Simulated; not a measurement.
# BiF2: one candidate structure

Where does BiF2 go from the start given, 2H molybdenite type (P6_3/mmc, No. 194)?

Program: an electronic-structure code. Level of theory: DFT PBE, scalar-relativistic, plane waves, PAW. These are calculated values, not measurements.

## (1) The structure to begin with

It takes space group P6_3/mmc (No. 194, hexagonal). The conventional cell has a = 3.072 Å, b = 3.072 Å, c = 11.949 Å, α = 90.00°, β = 90.00°, γ = 120.00°. Around Bi (site symmetry -6m2) lie 6 F at 2.30 Å. Around F (site symmetry 3m) lie 3 Bi at 2.30 Å.

As a file:

```
CELL_PARAMETERS angstrom
3.07208 0.00000 0.00000
-1.53604 2.66050 0.00000
0.00000 0.00000 11.94914
ATOMIC_POSITIONS crystal
Bi 0.33333 0.66667 0.25000
Bi 0.66667 0.33333 0.75000
F 0.33333 0.66667 0.62750
F 0.66667 0.33333 0.12750
F 0.33333 0.66667 0.87250
F 0.66667 0.33333 0.37250
```

## (2) A first look at the start

The input, input.yaml:

```yaml
crystal:
  lattice:
    - [3.0720818276, 0.0, 0.0]
    - [-1.5360409138, 2.6605009052, 0.0]
    - [0.0, 0.0, 11.9491385425]
  atoms:
    - { symbol: Bi, position: [0.3333333333, 0.6666666667, 0.25] }
    - { symbol: Bi, position: [0.6666666667, 0.3333333333, 0.75] }
    - { symbol: F, position: [0.3333333333, 0.6666666667, 0.6275] }
    - { symbol: F, position: [0.6666666667, 0.3333333333, 0.1275] }
    - { symbol: F, position: [0.3333333333, 0.6666666667, 0.8725] }
    - { symbol: F, position: [0.6666666667, 0.3333333333, 0.3725] }
basis:
  ecutwfc: 420
kpoints:
  mp_grid: { grid: [6, 6, 2] }
hamiltonian:
  xc: pbe
scf:
  occupations: { method: gaussian, width: 0.1 }
  lower_state_search: "off"
output:
  forces: true
  stress: true
  eigenvalues: true
```

Launch:

```bash
> dft run input.yaml --threads 1 --pin off --max-ram 2560MiB --backend cpu --events-out ev --progress --plain --runs-dir out
```

Log (excerpt; [...] marks lines left out):

```text
Warning: RAYON_NUM_THREADS=1 ignored (pool sized by the plan → 1); use --threads N
[...]
Pseudopotentials: kind: paw
Pseudopotential: Bi, paw, valence charge 15, recommended cutoff 420 eV (normal), Bi.paw
Pseudopotential: F, paw, valence charge 7, recommended cutoff 420 eV (normal), F.paw
Functional definition: PBE
[...]
Crystal: 6 atoms, lattice volume = 97.664 Å³
Basis set: ecut = 420 eV, 1887 PW (Γ), exchange–correlation on 48×48×160 points (8 copies of the dense FFT grid, shifted against one another)
Bands: 35, of which v1, the nominal top of the filled ones, is band 29 counted from 1 (28 counted from 0)
Symmetry: 24 space group operations
Space group: P63/mmc (ITA 194), of the structure as read, at distance tolerance 4.6e-5 Å
k-points: 14 of 72
[...]
SCF iter   1: F=—  HF=-28023.248407 eV  |F-HF|=—  |Δ(HF+E_count)|=         —  Δρ=1.18e-2  dr2=1.53e-1  ethr=1.77e-3  ⟨swp⟩=6.8  Hψ=2099  notcnv=0  defer=4
[...]
SCF iter   7: F=-28023.209215 eV  HF=-28023.209215 eV  |F-HF|=1.51e-9  |Δ(HF+E_count)|=   2.81e-7  Δρ=3.84e-6  dr2=8.39e-9  ethr=1.72e-10  ⟨swp⟩=8.9  Hψ=2442  notcnv=0
[...]
SCF converged after 7 iterations
Free energy (F): -28023.209215 eV
[...]
E sigma→0 (E₀):  -28023.204614 eV
Entropy (-TS):   -0.009202 eV (-1.534 meV/atom)
Fermi energy:    9.148368 eV
[...]
--- Forces (eV/Å), atoms counted from 1 ---
  atom   1  Bi     0.00000000     0.00000000     0.00000000
  atom   2  Bi    -0.00000000    -0.00000000     0.00000000
  atom   3  F     -0.00000000    -0.00000000    -2.72538964
  atom   4  F      0.00000000     0.00000000    -2.72538964
  atom   5  F     -0.00000000    -0.00000000     2.72538964
  atom   6  F      0.00000000     0.00000000     2.72538964
[...]
--- Stress (GPa, compression-positive) ---
       32.154412      -0.000000       0.000000
        0.000000      32.154412       0.000000
        0.000000       0.000000      26.155973
  P = ⅓ Tr σ = 30.1549 GPa (301.549 kbar)
--- Band table (eV; the first three rows and the last of 14) ---
[...]
```

Run time: 1.9 s. Hardware: 1 thread of Intel Xeon 6975P-C (Granite Rapids), shared host; peak memory 0.38 GiB.

The probe gives pressure 30.2 GPa, largest force 2.73 eV/Å, gap on this mesh none (metal). Stress or forces are large, so a loose relaxation on a coarse mesh comes first.

## (3) A loose first relaxation

input.yaml, as its differences from that of step 2:

```diff
@@ -25 +25,6 @@
   eigenvalues: true
+relax:
+  adjacent_minimum: "off"
+  f_tol: 0.04
+  max_steps: 70
+  cell: { stress_tol: 0.4 }
```

Launch:

```bash
> dft run input.yaml --threads 1 --pin off --max-ram 2560MiB --backend cpu --events-out ev --progress --plain --runs-dir out
```

Log:

```text
Warning: RAYON_NUM_THREADS=1 ignored (pool sized by the plan → 1); use --threads N
Engine: dft, x86_64-unknown-linux-gnu
[... 4 set-up lines as earlier in the session ...]
  parameter kappa = 0.804
  parameter beta = 0.06672455060314922
  exchange = pbe_x(kappa = kappa, mu = beta*pi^2/3)
  correlation = pbe_c(beta = beta)
Crystal: 6 atoms, lattice volume = 97.664 Å³
Basis set: ecut = 420 eV, 1887 PW (Γ), exchange–correlation on 48×48×160 points (8 copies of the dense FFT grid, shifted against one another)
Bands: 35, of which v1, the nominal top of the filled ones, is band 29 counted from 1 (28 counted from 0)
[... 2 set-up lines as earlier in the session ...]
k-points: 14 of 72
Non-local potential: Bi, projectors of the file, l = 0: 2, l = 1: 2, l = 2: 2, l = 3: 2
Non-local potential: F, projectors of the file, l = 0: 2, l = 1: 2, l = 2: 1
PAW form: soft (Blöchl's): semilocal exchange-correlation on the pseudo side does not see the compensation charge
PAW one-centre angular grid: Bi, 590 points (default); XC on 64 Gauss nodes
PAW one-centre angular grid: F, 110 points (default); XC on 64 Gauss nodes
Initial density: superposition of atomic densities (neutral atoms: chi_scale 0, normalization atom), corrected by the library's trained network
Initial wavefunctions: pseudopotential atomic-orbital guess
Functional: x = pbe(κ = 0.804, μ = 0.2195149727645171), c = pbe(β = 0.06672455060314922)
SCF iter   1: F=—  HF=-28023.248406 eV  |F-HF|=—  |Δ(HF+E_count)|=         —  Δρ=1.18e-2  dr2=1.53e-1  ethr=1.77e-3  ⟨swp⟩=6.8  Hψ=2099  notcnv=0  defer=4
preconditioner: auto → LDOS  [insulator: Δε(μ)=0.795 eV  Ē_g=19.494 eV  σ=0.100 eV  W_gap=0.56  n_scr=26 (ndim 8)  ℏωp=28.6 eV  f_vac=0.237  D(μ)=1.86/eV (n_scr^D=6)  ε∞_Penn≈3.2  β→1.0]
SCF iter   2: F=—  HF=-28023.215421 eV  |F-HF|=—  |Δ(HF+E_count)|=   3.30e-2  Δρ=7.21e-3  dr2=2.31e-2  ethr=2.63e-4  ⟨swp⟩=2.0  Hψ=866  notcnv=0  defer=20
SCF iter   3: F=—  HF=-28023.210403 eV  |F-HF|=—  |Δ(HF+E_count)|=   5.02e-3  Δρ=2.58e-3  dr2=5.25e-3  ethr=3.98e-5  ⟨swp⟩=2.1  Hψ=948  notcnv=0  defer=20
SCF iter   4: F=—  HF=-28023.209234 eV  |F-HF|=—  |Δ(HF+E_count)|=   1.17e-3  Δρ=7.05e-4  dr2=5.64e-4  ethr=9.06e-6  ⟨swp⟩=2.0  Hψ=613  notcnv=0  defer=20
SCF iter   5: F=—  HF=-28023.209093 eV  |F-HF|=—  |Δ(HF+E_count)|=   1.41e-4  Δρ=1.48e-4  dr2=1.69e-5  ethr=9.73e-7  ⟨swp⟩=2.1  Hψ=661  notcnv=0  defer=20
SCF iter   6: F=—  HF=-28023.209215 eV  |F-HF|=—  |Δ(HF+E_count)|=   1.22e-4  Δρ=2.45e-5  dr2=3.33e-7  ethr=2.91e-8  ⟨swp⟩=2.6  Hψ=894  notcnv=0  defer=20
SCF iter   7: F=-28023.209215 eV  HF=-28023.209215 eV  |F-HF|=1.51e-9  |Δ(HF+E_count)|=   2.82e-7  Δρ=3.82e-6  dr2=8.29e-9  ethr=1.72e-10  ⟨swp⟩=12.1  Hψ=2664  notcnv=0
SCF 1 converged in 7 iterations: F = -28023.209215 eV  dr2 = 8.29e-9
relax step   1: F+E_penalty+E_count = -28023.20921482 eV  Δ(F+E_penalty+E_count) = +0.000e0 eV  max|allowed force component| = 2.725e0 eV/Å  Δτ_max = 0.0000 Å  P = +30.155 GPa  Ω = 97.664 Å³  (7 SCF iters, dr2 threshold 1.00e-7 eV, accepted)
Crystal: 6 atoms, lattice volume = 109.974 Å³
Basis set: ecut = 420 eV, 2153 PW (Γ), exchange–correlation on 48×48×160 points (8 copies of the dense FFT grid, shifted against one another)
Initial density: handed on by an earlier stage of this run
Initial wavefunctions: those handed on with the density
iter 1 solved again at ethr=5.74e-4 eV; its pass at ethr=3.10e-3 eV (dr2=3.33e-1 eV) is discarded
SCF iter   1: F=—  HF=-28025.125047 eV  |F-HF|=—  |Δ(HF+E_count)|=         —  Δρ=1.32e-2  dr2=3.31e-1  ethr=5.74e-4  ⟨swp⟩=1.1  Hψ=2938  notcnv=0
preconditioner: auto → LDOS  [insulator: Δε(μ)=0.604 eV  Ē_g=18.192 eV  σ=0.100 eV  W_gap=0.55  n_scr=26 (ndim 8)  ℏωp=27.0 eV  f_vac=0.245  D(μ)=1.84/eV (n_scr^D=6)  ε∞_Penn≈3.2  β→1.0]
SCF iter   2: F=—  HF=-28025.005278 eV  |F-HF|=—  |Δ(HF+E_count)|=   1.20e-1  Δρ=8.80e-3  dr2=5.95e-2  ethr=5.71e-4  ⟨swp⟩=2.4  Hψ=936  notcnv=0
SCF iter   3: F=—  HF=-28024.998393 eV  |F-HF|=—  |Δ(HF+E_count)|=   6.89e-3  Δρ=4.28e-3  dr2=1.20e-2  ethr=1.03e-4  ⟨swp⟩=2.0  Hψ=1009  notcnv=0  defer=7
SCF iter   4: F=—  HF=-28024.994035 eV  |F-HF|=—  |Δ(HF+E_count)|=   4.36e-3  Δρ=7.00e-4  dr2=3.39e-4  ethr=2.08e-5  ⟨swp⟩=2.0  Hψ=908  notcnv=0  defer=7
SCF iter   5: F=—  HF=-28024.993580 eV  |F-HF|=—  |Δ(HF+E_count)|=   4.55e-4  Δρ=1.41e-4  dr2=1.34e-5  ethr=5.85e-7  ⟨swp⟩=2.0  Hψ=690  notcnv=0  defer=7
SCF iter   6: F=—  HF=-28024.993586 eV  |F-HF|=—  |Δ(HF+E_count)|=   5.77e-6  Δρ=6.11e-5  dr2=2.44e-6  ethr=2.31e-8  ⟨swp⟩=2.0  Hψ=888  notcnv=0  defer=7
SCF iter   7: F=-28024.993586 eV  HF=-28024.993586 eV  |F-HF|=4.57e-8  |Δ(HF+E_count)|=   2.24e-7  Δρ=7.59e-6  dr2=2.38e-8  ethr=1.03e-9  ⟨swp⟩=9.0  Hψ=2443  notcnv=0
SCF 2 converged in 7 iterations: F = -28024.993586 eV  dr2 = 2.38e-8
relax step   2: F+E_penalty+E_count = -28024.99358567 eV  Δ(F+E_penalty+E_count) = -1.784e0 eV  max|allowed force component| = 1.434e-1 eV/Å  Δτ_max = 0.0938 Å  P = +5.210 GPa  Ω = 109.974 Å³  energy of the carried Pulay correction = -3.787e-2 eV  (7 SCF iters, dr2 threshold 6.00e-7 eV, accepted)
Crystal: 6 atoms, lattice volume = 118.117 Å³
Basis set: ecut = 420 eV, 2321 PW (Γ), exchange–correlation on 48×48×160 points (8 copies of the dense FFT grid, shifted against one another)
iter 1 solved again at ethr=3.94e-4 eV; its pass at ethr=3.10e-3 eV (dr2=2.29e-1 eV) is discarded
SCF iter   1: F=—  HF=-28025.192012 eV  |F-HF|=—  |Δ(HF+E_count)|=         —  Δρ=1.20e-2  dr2=2.29e-1  ethr=3.94e-4  ⟨swp⟩=1.1  Hψ=2800  notcnv=0
preconditioner: auto → LDOS  [insulator: Δε(μ)=0.429 eV  Ē_g=17.932 eV  σ=0.100 eV  W_gap=0.59  n_scr=38 (ndim 8)  ℏωp=26.0 eV  f_vac=0.252  D(μ)=1.96/eV (n_scr^D=6)  ε∞_Penn≈3.1  β→1.0]
SCF iter   2: F=—  HF=-28025.135760 eV  |F-HF|=—  |Δ(HF+E_count)|=   5.63e-2  Δρ=8.07e-3  dr2=4.09e-2  ethr=3.94e-4  ⟨swp⟩=2.1  Hψ=779  notcnv=0
SCF iter   3: F=—  HF=-28025.123236 eV  |F-HF|=—  |Δ(HF+E_count)|=   1.25e-2  Δρ=2.41e-3  dr2=6.47e-3  ethr=7.05e-5  ⟨swp⟩=2.0  Hψ=895  notcnv=0  defer=10
SCF iter   4: F=—  HF=-28025.122237 eV  |F-HF|=—  |Δ(HF+E_count)|=   1.00e-3  Δρ=5.53e-4  dr2=5.01e-4  ethr=1.12e-5  ⟨swp⟩=2.0  Hψ=652  notcnv=0  defer=10
SCF iter   5: F=—  HF=-28025.122550 eV  |F-HF|=—  |Δ(HF+E_count)|=   3.14e-4  Δρ=1.28e-4  dr2=1.84e-5  ethr=8.63e-7  ⟨swp⟩=2.0  Hψ=690  notcnv=0  defer=10
SCF iter   6: F=-28025.122561 eV  HF=-28025.122560 eV  |F-HF|=3.70e-7  |Δ(HF+E_count)|=   1.03e-5  Δρ=2.30e-5  dr2=3.94e-7  ethr=1.03e-9  ⟨swp⟩=8.2  Hψ=2858  notcnv=0
SCF 3 converged in 6 iterations: F = -28025.122561 eV  dr2 = 3.94e-7
relax step   3: F+E_penalty+E_count = -28025.12256086 eV  Δ(F+E_penalty+E_count) = -1.290e-1 eV  max|allowed force component| = 4.045e-1 eV/Å  Δτ_max = 0.0634 Å  P = +0.412 GPa  Ω = 118.117 Å³  energy of the carried Pulay correction = -6.056e-2 eV  (6 SCF iters, dr2 threshold 6.00e-7 eV, accepted)
[... from here on, the SCF cycles and remarks between the steps are left out ...]
relax step   4: F+E_penalty+E_count = -28025.20714348 eV  Δ(F+E_penalty+E_count) = -8.458e-2 eV  max|allowed force component| = 1.500e-1 eV/Å  Δτ_max = 0.0900 Å  P = +0.603 GPa  Ω = 112.662 Å³  energy of the carried Pulay correction = -4.556e-2 eV  (6 SCF iters, dr2 threshold 6.00e-7 eV, accepted)
relax step   5: F+E_penalty+E_count = -28025.22959938 eV  Δ(F+E_penalty+E_count) = -2.246e-2 eV  max|allowed force component| = 3.534e-2 eV/Å  Δτ_max = 0.0541 Å  P = +0.224 GPa  Ω = 109.905 Å³  energy of the carried Pulay correction = -3.767e-2 eV  (6 SCF iters, dr2 threshold 6.00e-7 eV, accepted)
relax step   6: F+E_penalty+E_count = -28025.23525840 eV  Δ(F+E_penalty+E_count) = -5.659e-3 eV  max|allowed force component| = 2.532e-3 eV/Å  Δτ_max = 0.0249 Å  P = +0.047 GPa  Ω = 108.638 Å³  energy of the carried Pulay correction = -3.398e-2 eV  (7 SCF iters, accepted)
relax step   7: F+E_penalty+E_count = -28025.39732381 eV  Δ(F+E_penalty+E_count) = -1.621e-1 eV  max|allowed force component| = 8.109e-3 eV/Å  Δτ_max = 0.0000 Å  P = +2.195 GPa  Ω = 108.638 Å³  stress off target by 3.10e0 GPa  SCF on the basis re-selected at this cell (its energy is not comparable with the rows above)  (6 SCF iters)
relax step   8: F+E_penalty+E_count = -28025.42966827 eV  Δ(F+E_penalty+E_count) = -3.234e-2 eV  max|allowed force component| = 2.202e-3 eV/Å  Δτ_max = 0.0032 Å  P = +0.923 GPa  Ω = 110.506 Å³  energy of the carried Pulay correction = -5.623e-3 eV  (6 SCF iters, dr2 threshold 6.00e-7 eV, accepted)
relax step   9: F+E_penalty+E_count = -28025.42744408 eV  Δ(F+E_penalty+E_count) = +2.224e-3 eV  max|allowed force component| = 4.155e-2 eV/Å  Δτ_max = 0.0156 Å  P = -0.323 GPa  Ω = 113.256 Å³  energy of the carried Pulay correction = -1.577e-2 eV  (6 SCF iters, dr2 threshold 6.00e-7 eV, accepted)
relax step  10: F+E_penalty+E_count = -28025.42730036 eV  Δ(F+E_penalty+E_count) = +1.437e-4 eV  max|allowed force component| = 1.188e-2 eV/Å  Δτ_max = 0.0100 Å  P = -0.047 GPa  Ω = 113.478 Å³  energy of the carried Pulay correction = -1.673e-2 eV  (5 SCF iters, dr2 threshold 1.08e-7 eV, accepted)
iter 1 solved again at ethr=9.85e-8 eV; its pass at ethr=3.10e-3 eV (dr2=5.71e-5 eV) is discarded
SCF iter   1: F=—  HF=-28025.444855 eV  |F-HF|=—  |Δ(HF+E_count)|=         —  Δρ=5.67e-4  dr2=4.79e-5  ethr=9.85e-8  ⟨swp⟩=4.0  Hψ=3723  notcnv=0
preconditioner: auto → LDOS  [metal: Δε(μ)=0.116 eV  Ē_g=17.666 eV  σ=0.100 eV  W_gap=0.48  n_scr=38 (ndim 8)  ℏωp=26.5 eV  f_vac=0.195  D(μ)=1.53/eV (n_scr^D=4)  β→1.0]
SCF iter   2: F=—  HF=-28025.446737 eV  |F-HF|=—  |Δ(HF+E_count)|=   1.88e-3  Δρ=2.71e-4  dr2=4.24e-5  ethr=8.26e-8  ⟨swp⟩=2.0  Hψ=858  notcnv=0
SCF iter   3: F=—  HF=-28025.446725 eV  |F-HF|=—  |Δ(HF+E_count)|=   1.26e-5  Δρ=5.00e-5  dr2=1.06e-6  ethr=7.32e-8  ⟨swp⟩=2.0  Hψ=752  notcnv=0
SCF iter   4: F=—  HF=-28025.446675 eV  |F-HF|=—  |Δ(HF+E_count)|=   4.98e-5  Δρ=3.84e-6  dr2=9.41e-9  ethr=1.82e-9  ⟨swp⟩=2.0  Hψ=750  notcnv=0
SCF iter   5: F=-28025.446675 eV  HF=-28025.446675 eV  |F-HF|=6.22e-10  |Δ(HF+E_count)|=   8.76e-8  Δρ=9.84e-7  dr2=9.60e-10  ethr=6.62e-12  ⟨swp⟩=7.3  Hψ=2351  notcnv=0
SCF 11 converged in 5 iterations: F = -28025.446675 eV  dr2 = 9.60e-10
relax step  11: F+E_penalty+E_count = -28025.44667484 eV  Δ(F+E_penalty+E_count) = -1.937e-2 eV  max|allowed force component| = 1.096e-2 eV/Å  Δτ_max = 0.0000 Å  P = +0.045 GPa  Ω = 113.478 Å³  stress off target by 1.28e-1 GPa  SCF on the basis re-selected at this cell (its energy is not comparable with the rows above)  (5 SCF iters)
basis re-selected at this cell: Δ(F+E_penalty+E_count) = -1.937e-2 eV, ΔP = +0.092 GPa vs the last step (what re-selecting the basis moved, of the pressure what is left beyond the Pulay correction that the steps carried, after the strain that the cell walked since its last selection, with what the two solves' SCF thresholds leave and, on support functions, any second-order correction that the steps lacked; it is no measure of the basis error at this ecutwfc). This SCF's stress stands 1.28e-1 GPa from its target on what of the cell is left free (relax.cell.stress_tol is 4.00e-1 GPa) and its largest allowed force component is 1.10e-2 eV/Å (relax.f_tol is 4.00e-2 eV/Å): within both
SCF converged after 5 iterations
Free energy (F): -28025.446675 eV
Harris-Foulkes:  -28025.446675 eV  (|F-HF|=6.22e-10)
Internal energy: -28025.439049 eV  (E = F + TS)
E sigma→0 (E₀):  -28025.442862 eV
Entropy (-TS):   -0.007625 eV (-1.271 meV/atom)
Fermi energy:    6.788955 eV
--- Per-component energies (eV) ---
  E_band       = -423.647380
  E_kinetic    = 1423.078071
  E_local      = -5890.855526  (includes V_loc(G=0)·N_el)
  E_nonlocal   = 1419.753106
  E_hartree    = 2078.218090
  E_xc         = -622.116861
  E_vxc        = -697.342700  (∫ρ·V_xc dr)
  E_paw        = -22126.122670  (= ΣΔE_a)
  E_vpaw       = -834.723836  (= ΣTr[D̂ρ^β])
  E_aug_tail   = 0.007262  (compensation charges beyond the density's cutoff)
  E_ewald      = -4307.400522
  E_smearing   = -0.007625  (= −TS)
  E_closure    = -0.000000  (closes the sum)
  Σ components = -28025.446675   (vs F -28025.446675, Δ=0.00e0)
--- Forces (eV/Å), atoms counted from 1 ---
  atom   1  Bi    -0.00000000     0.00000000     0.00000000
  atom   2  Bi     0.00000000    -0.00000000     0.00000000
  atom   3  F      0.00000000    -0.00000000     0.01096498
  atom   4  F      0.00000000     0.00000000     0.01096498
  atom   5  F     -0.00000000    -0.00000000    -0.01096498
  atom   6  F     -0.00000000     0.00000000    -0.01096498
  max |Σ_I F_I| component: 1.39e-17 eV/Å
--- Stress (GPa, compression-positive) ---
        0.128088       0.000000       0.000000
       -0.000000       0.128088      -0.000000
        0.000000      -0.000000      -0.121728
  P = ⅓ Tr σ = 0.0448 GPa (0.448 kbar)
--- Band table (eV; the first three rows and the last of 14) ---
  k-point 0: bands = ["-17.0832", "-17.0831", "-16.9521", "-16.9521", "-16.9521", "-16.9521", "-16.9310", "-16.9310", "-16.9310", "-16.9310", "-16.6180", "-16.5362", "-16.3610", "-16.2742", "-5.2919", "-5.2896", "1.9769", "2.3069", "2.3069", "2.3821", "2.3821", "2.4007", "2.5023", "2.5023", "2.5764", "2.5764", "2.6367", "3.3730", "6.9530", "7.6808", "11.8437", "11.8437", "11.8796", "11.8796", "13.4655"]
  k-point 1: bands = ["-17.0831", "-17.0831", "-16.9521", "-16.9521", "-16.9521", "-16.9521", "-16.9310", "-16.9310", "-16.9310", "-16.9310", "-16.5838", "-16.5838", "-16.3110", "-16.3110", "-5.2908", "-5.2908", "2.1089", "2.1089", "2.3377", "2.3377", "2.3377", "2.3377", "2.5460", "2.5460", "2.5460", "2.5460", "3.0739", "3.0739", "7.3112", "7.3112", "11.8616", "11.8616", "11.8616", "11.8616", "14.2945"]
  k-point 2: bands = ["-17.0856", "-17.0759", "-17.0705", "-17.0680", "-17.0364", "-17.0283", "-16.9366", "-16.9365", "-16.9107", "-16.9107", "-16.4612", "-16.3974", "-16.1787", "-16.1115", "-5.0773", "-5.0650", "1.6879", "1.8898", "1.9873", "2.0158", "2.1632", "2.1837", "2.2576", "2.4640", "2.5615", "2.7001", "3.1902", "3.4234", "7.7559", "8.2860", "9.3638", "9.4804", "11.3998", "11.4228", "13.8960"]
  k-point 13: bands = ["-17.3588", "-17.3588", "-17.1460", "-17.1460", "-16.9889", "-16.9889", "-16.9758", "-16.9758", "-16.8659", "-16.8659", "-16.0169", "-16.0169", "-15.7548", "-15.7548", "-3.8231", "-3.8231", "0.6552", "0.6552", "0.9387", "0.9387", "1.3830", "1.3830", "2.0598", "2.0598", "2.6133", "2.6133", "3.5469", "3.5469", "6.4556", "6.4556", "8.4200", "8.4200", "10.2784", "10.2784", "15.5266"]
--- Relaxed structure (9 steps of the walk, 9 accepted, 2 SCFs on fresh bases) ---
  F+E_penalty+E_count = -28025.44667484 eV   max|allowed force component| = 1.096e-2 eV/Å   (the final SCF, on the basis selected at the relaxed cell)
  cell:  # Å, volume = 113.4778 Å³
    - [3.43709966415006, -1.7130409280782545e-34, 0.0]
    - [-1.71854983207503, 2.976615624492914, 0.0]
    - [0.0, 0.0, 11.091644160903149]
  atoms:
    - { symbol: Bi, position: [0.3333333333333333, 0.6666666666666666, 0.24999999999999997] }
    - { symbol: Bi, position: [0.6666666666666665, 0.3333333333333333, 0.7499999999999999] }
    - { symbol: F, position: [0.3333333333333333, 0.6666666666666666, 0.6132110316644553] }
    - { symbol: F, position: [0.6666666666666665, 0.3333333333333333, 0.11321103166445542] }
    - { symbol: F, position: [0.3333333333333333, 0.6666666666666666, 0.8867889683355448] }
    - { symbol: F, position: [0.6666666666666665, 0.3333333333333333, 0.3867889683355444] }
```

Wall time 24 s (1 thread of Intel Xeon 6975P-C (Granite Rapids), shared host); peak memory 0.41 GiB.

Step by step:

```
step  energy from step 1 (eV/cell)  largest force component (eV/Å)  pressure (GPa)  volume (Å³)
   1                        0.0000                          2.7254           30.15        97.66
   2                       -1.7844                          0.1434            5.21       109.97
   3                       -1.9133                          0.4045            0.41       118.12
   4                       -1.9979                          0.1500            0.60       112.66
   5                       -2.0204                          0.0353            0.22       109.90
   6                       -2.0260                          0.0025            0.05       108.64
   7                       -2.1881                          0.0081            2.19       108.64
   8                       -2.2205                          0.0022            0.92       110.51
   9                       -2.2182                          0.0415           -0.32       113.26
  10                       -2.2181                          0.0119           -0.05       113.48
  11                       -2.2375                          0.0110            0.04       113.48
```

Step 1 is the start. Steps 7, 11 each repeat the geometry before them on a plane-wave basis chosen anew, so the energy can jump there without any move. The walk judges its steps with a correction for the finite basis (Pulay term) that this column leaves out, so accepted steps can climb here and lower ones be refused.

|  | before | after | change |
| --- | --- | --- | --- |
| a (Å) | 3.072 | 3.437 | +11.9 % |
| b (Å) | 3.072 | 3.437 | +11.9 % |
| c (Å) | 11.949 | 11.092 | -7.2 % |
| volume (Å³/atom) | 16.28 | 18.91 | +16.2 % |
| shortest distance (Å) | 2.300 | 2.498 | +8.6 % |
| space group (0.01 Å) | P6_3/mmc | P6_3/mmc | same |

The end holds layers, chains or molecules that no bond joins, and this functional has no dispersion term, so the space between them comes out too large.

Forces and stress were held to the start's 24 operations: a distortion of lower symmetry was not tested.

(Part 1 of 2 ends here.)
